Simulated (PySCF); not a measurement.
# NEVPT2(2,2)/LANL2DZ (core potential, 3 states averaged) run of C9H12F3Os− (SMILES C=[CH][Os-]([CH]=C)([CH]=C)([CH]=C)[C](F)(F)F)

Aim: the energy change on altering one bond length of C9H12F3Os− at NEVPT2(2,2)/LANL2DZ (core potential, 3 states averaged), from 2 runs. Input form: a Python script.

The calculation is run with PySCF 2.14.0.

2 further runs of the same task are left out: 1 that didn't finish, 1 set aside as unsound or not needed.

## 1. The system as given

C9H12F3Os− has 25 atoms, charge -1, and is taken as a singlet. As SMILES, `C=[CH][Os-]([CH]=C)([CH]=C)([CH]=C)[C](F)(F)F`. Geometry: a GFN2-xTB relaxation, a rough one for these elements and not checked as a minimum. This is one conformer, not always the lowest.

Some bond lengths: Os1–C2 2.092 Å, C2–C3 1.329 Å, Os1–C7 2.099 Å, C7–F8 1.392 Å, C7–F9 1.391 Å, C7–F10 1.390 Å, Os1–C11 2.001 Å, C11–C12 1.323 Å, Os1–C16 2.001 Å, C16–C17 1.323 Å, Os1–C21 2.006 Å, C21–C22 1.324 Å, C2–H4 1.101 Å, C3–H5 1.082 Å, C3–H6 1.089 Å, C11–H13 1.106 Å. Some angles: Os1–C2–C3 129.2°, C2–Os1–C7 178.9°, C2–Os1–C11 85.6°, C2–Os1–C16 81.7°, C2–Os1–C21 87.1°, C7–Os1–C11 95.4°, C7–Os1–C16 97.4°, C7–Os1–C21 92.7°, C11–Os1–C16 120.5°, C11–Os1–C21 117.6°.

## 2. The excited states at NEVPT2(2,2)/LANL2DZ (core potential, 3 states averaged)

input.py reads:

```python
import numpy
from pyscf import gto, mcscf, mrpt

mol = gto.M(
    atom='''
Os
C 1 2.0922
C 2 1.329027 1 129.21078
H 2 1.100605 3 113.11425 1 -179.0972
H 3 1.08166 2 122.72076 4 -179.37251
H 3 1.089472 5 113.94126 2 -179.78711
C 1 2.099405 4 158.98538 2 -177.34604
F 7 1.391742 1 113.99223 4 164.27435
F 7 1.3912 8 102.31659 1 124.74799
F 7 1.389603 9 102.37851 8 -105.79769
C 1 2.001443 2 85.5939 4 -134.47416
C 11 1.323066 1 130.84735 2 85.65269
H 11 1.105654 12 119.10233 1 -171.27734
H 12 1.081905 11 121.72998 13 178.55682
H 12 1.08494 14 115.04379 11 179.18341
C 1 2.000905 11 120.54765 13 -24.71959
C 16 1.323337 1 129.44768 11 8.96138
H 16 1.105306 17 119.28334 1 -168.86425
H 17 1.082061 16 121.68252 18 177.97619
H 17 1.085015 19 115.02333 16 178.89348
C 1 2.006009 16 119.43232 18 -19.62879
C 21 1.324232 1 129.19823 16 1.21223
H 21 1.10483 22 119.05972 1 -172.76148
H 22 1.082781 21 121.70735 23 178.95631
H 22 1.085106 24 114.97489 21 179.88006
''',
    basis='lanl2dz',
    max_memory=9920,
    ecp={'Os': 'lanl2dz'},
    verbose=3,
    charge=-1,
)

calc0 = mol.RHF()
calc0.max_cycle = 100
calc0.kernel()

cas = mcscf.CASSCF(calc0, 2, 2)
cas.fix_spin_(ss=0.0)
cas = cas.state_average_([1 / 3] * 3)
cas.kernel()
ci2 = mcscf.CASCI(calc0, cas.ncas, cas.nelecas)
ci2.fix_spin_(ss=0.0)
ci2.fcisolver.nroots = 3
ci2.kernel(cas.mo_coeff)
states = [ci2.e_tot[i] + mrpt.NEVPT(ci2, root=i).kernel() for i in range(3)]
energy = states[0]
print('E = %.10f Eh' % energy)

roots = (numpy.array(states[1:]) - states[0]) * 27.211386
print('state  energy (Eh)  excitation (eV)')
for i, e in enumerate(states):
    print('%3d %16.8f %9.4f' % (i, e, (e - states[0]) * 27.211386))
```

Run with:

```
OMP_NUM_THREADS=8 python input.py
```

Log:

```text
converged SCF energy = -736.09244795865
CASSCF energy = -736.000606583780
CASCI E = -736.000606583780  E(CI) = -0.736075005703015  S^2 = 0.0000000
CASCI state-averaged energy = -736.00060658378
CASCI energy for each state
  State 0 weight 0.333333  E = -736.087894596308 S^2 = 0.0000000
  State 1 weight 0.333333  E = -736.012915666134 S^2 = 0.0000000
  State 2 weight 0.333333  E = -735.901009488897 S^2 = 0.0000000

WARN: Mulitple states found in CASCI solver. First state is used to compute the Fock matrix and natural orbitals in active space.

CASCI state   0  E = -736.087894596309  E(CI) = -0.823363018231362  S^2 = 0.0000000
CASCI state   1  E = -736.012915666135  E(CI) = -0.748384088057378  S^2 = 0.0000000
CASCI state   2  E = -735.901009488897  E(CI) = -0.636477910820076  S^2 = 0.0000000
Sr    (-1)',   E = -0.00040355167787
Si    (+1)',   E = -0.00019709250788
Sijrs (0)  ,   E = -1.22460557572568
Sijr  (+1) ,   E = -0.05993384199272
Srsi  (-1) ,   E = -0.05172016260039
Srs   (-2) ,   E = -0.00288131966068
Sij   (+2) ,   E = -0.00534120188330
Sir   (0)' ,   E = -0.01599127357103
Nevpt2 Energy = -1.361074019619549
Sr    (-1)',   E = -0.00062667752418
Si    (+1)',   E = -0.00034920172189
Sijrs (0)  ,   E = -1.22432017795229
Sijr  (+1) ,   E = -0.05525614677697
Srsi  (-1) ,   E = -0.05147667005436
Srs   (-2) ,   E = -0.00164087010744
Sij   (+2) ,   E = -0.00190584430903
Sir   (0)' ,   E = -0.01314502484764
Nevpt2 Energy = -1.348720613293798
Sr    (-1)',   E = -0.00020518695282
Si    (+1)',   E = -0.00046045792845
Sijrs (0)  ,   E = -1.22415771142194
Sijr  (+1) ,   E = -0.05210925777554
Srsi  (-1) ,   E = -0.05252268650012
Srs   (-2) ,   E = -0.00365344875874
Sij   (+2) ,   E = -0.00526055360507
Sir   (0)' ,   E = -0.01163130112093
Nevpt2 Energy = -1.350000604063609
E = -737.4489686159 Eh
state  energy (Eh)  excitation (eV)
  0    -737.44896862    0.0000
  1    -737.36163628    2.3764
  2    -737.25101009    5.3867
```

It took 33 s on 8 threads of Intel Xeon 6975P-C (Granite Rapids), shared host; peak memory 1.4 GiB.

The roots found:

```
excited state  energy (eV)
            1        2.376
            2        5.387
```

## 3. The distorted shape, same level

input.py: that of step 2 with these lines changed.

```diff
@@ -1,5 +1,5 @@
 import numpy
-from pyscf import gto, mcscf, mrpt
+from pyscf import gto, scf, mcscf, mrpt
 
-mol = gto.M(
+molecule = gto.M(
     atom='''
@@ -27,3 +27,3 @@
 C 21 1.324232 1 129.19823 16 1.21223
-H 21 1.10483 22 119.05972 1 -172.76148
+H 21 1.657245 22 119.05972 1 -172.76148
 H 22 1.082781 21 121.70735 23 178.95631
@@ -32,9 +32,9 @@
     basis='lanl2dz',
+    ecp={'Os': 'lanl2dz'},
     max_memory=9920,
-    ecp={'Os': 'lanl2dz'},
+    charge=-1,
     verbose=3,
-    charge=-1,
 )
 
-calc0 = mol.RHF()
+calc0 = scf.RHF(molecule)
 calc0.max_cycle = 100
@@ -51,4 +51,4 @@
 states = [ci2.e_tot[i] + mrpt.NEVPT(ci2, root=i).kernel() for i in range(3)]
-energy = states[0]
-print('E = %.10f Eh' % energy)
+etot = states[0]
+print(f'total energy: {etot:.8f} hartree')
```

Run with:

```
OMP_NUM_THREADS=8 python input.py
```

Log:

```text
converged SCF energy = -736.007822084249
CASSCF energy = -735.919437537945
CASCI E = -735.919437537945  E(CI) = -0.736550722188213  S^2 = 0.0000000
CASCI state-averaged energy = -735.919437537945
CASCI energy for each state
  State 0 weight 0.333333  E = -736.002820118142 S^2 = 0.0000000
  State 1 weight 0.333333  E = -735.93242588449 S^2 = 0.0000000
  State 2 weight 0.333333  E = -735.823066611204 S^2 = 0.0000000

WARN: Mulitple states found in CASCI solver. First state is used to compute the Fock matrix and natural orbitals in active space.

CASCI state   0  E = -736.002820118141  E(CI) = -0.819933302384584  S^2 = 0.0000000
CASCI state   1  E = -735.932425884489  E(CI) = -0.749539068732929  S^2 = 0.0000000
CASCI state   2  E = -735.823066611203  E(CI) = -0.640179795447125  S^2 = 0.0000000
Sr    (-1)',   E = -0.00044024129688
Si    (+1)',   E = -0.00023257923696
Sijrs (0)  ,   E = -1.23824941650940
Sijr  (+1) ,   E = -0.06137839915497
Srsi  (-1) ,   E = -0.05233324364706
Srs   (-2) ,   E = -0.00287896580619
Sij   (+2) ,   E = -0.00540541775302
Sir   (0)' ,   E = -0.01649183782189
Nevpt2 Energy = -1.377410101226375
Sr    (-1)',   E = -0.00072012579643
Si    (+1)',   E = -0.00047347081096
Sijrs (0)  ,   E = -1.23791105015163
Sijr  (+1) ,   E = -0.05682251732343
Srsi  (-1) ,   E = -0.05280534416298
Srs   (-2) ,   E = -0.00164465216650
Sij   (+2) ,   E = -0.00197565948017
Sir   (0)' ,   E = -0.01410424059382
Nevpt2 Energy = -1.366457060485920
Sr    (-1)',   E = -0.00024439437964
Si    (+1)',   E = -0.00050967587086
Sijrs (0)  ,   E = -1.23771317781954
Sijr  (+1) ,   E = -0.05380054116112
Srsi  (-1) ,   E = -0.05463839935525
Srs   (-2) ,   E = -0.00378332040395
Sij   (+2) ,   E = -0.00536548329781
Sir   (0)' ,   E = -0.01240445123251
Nevpt2 Energy = -1.368459443520697
total energy: -737.38023022 hartree
state  energy (Eh)  excitation (eV)
  0    -737.38023022    0.0000
  1    -737.29888294    2.2136
  2    -737.19152605    5.1349
```

Wall time 30 s (8 threads of Intel Xeon 6975P-C (Granite Rapids), shared host); peak memory 1.4 GiB.

The roots found:

```
excited state  energy (eV)
            1        2.214
            2        5.135
```

## 4. Outcome

At NEVPT2(2,2)/LANL2DZ (core potential, 3 states averaged):

```
                                                              quantity          value
                          first shape: energy of the lowest of 3 roots  -737.44897 Eh
                      first shape: HOMO energy (Hartree–Fock orbitals)       -4.93 eV
                      first shape: LUMO energy (Hartree–Fock orbitals)        5.30 eV
    first shape: HOMO–LUMO gap (to an unbound level, set by the basis)       10.23 eV
        first shape: lowest excitation energy within this active space        2.38 eV
                      distorted shape: energy of the lowest of 3 roots  -737.38023 Eh
                  distorted shape: HOMO energy (Hartree–Fock orbitals)       -4.99 eV
                  distorted shape: LUMO energy (Hartree–Fock orbitals)        4.77 eV
distorted shape: HOMO–LUMO gap (to an unbound level, set by the basis)        9.76 eV
    distorted shape: lowest excitation energy within this active space        2.21 eV
   energy change with the C21–H23 bond stretched from 1.105 to 1.657 Å       1.870 eV
```

**Reading.** With the C21–H23 bond stretched from 1.105 to 1.657 Å the energy rises by 1.87 eV (180 kJ/mol). The first shape isn't relaxed at this level, so the change isn't measured from a minimum. For an anion, states without diffuse functions may be basis-held continuum.
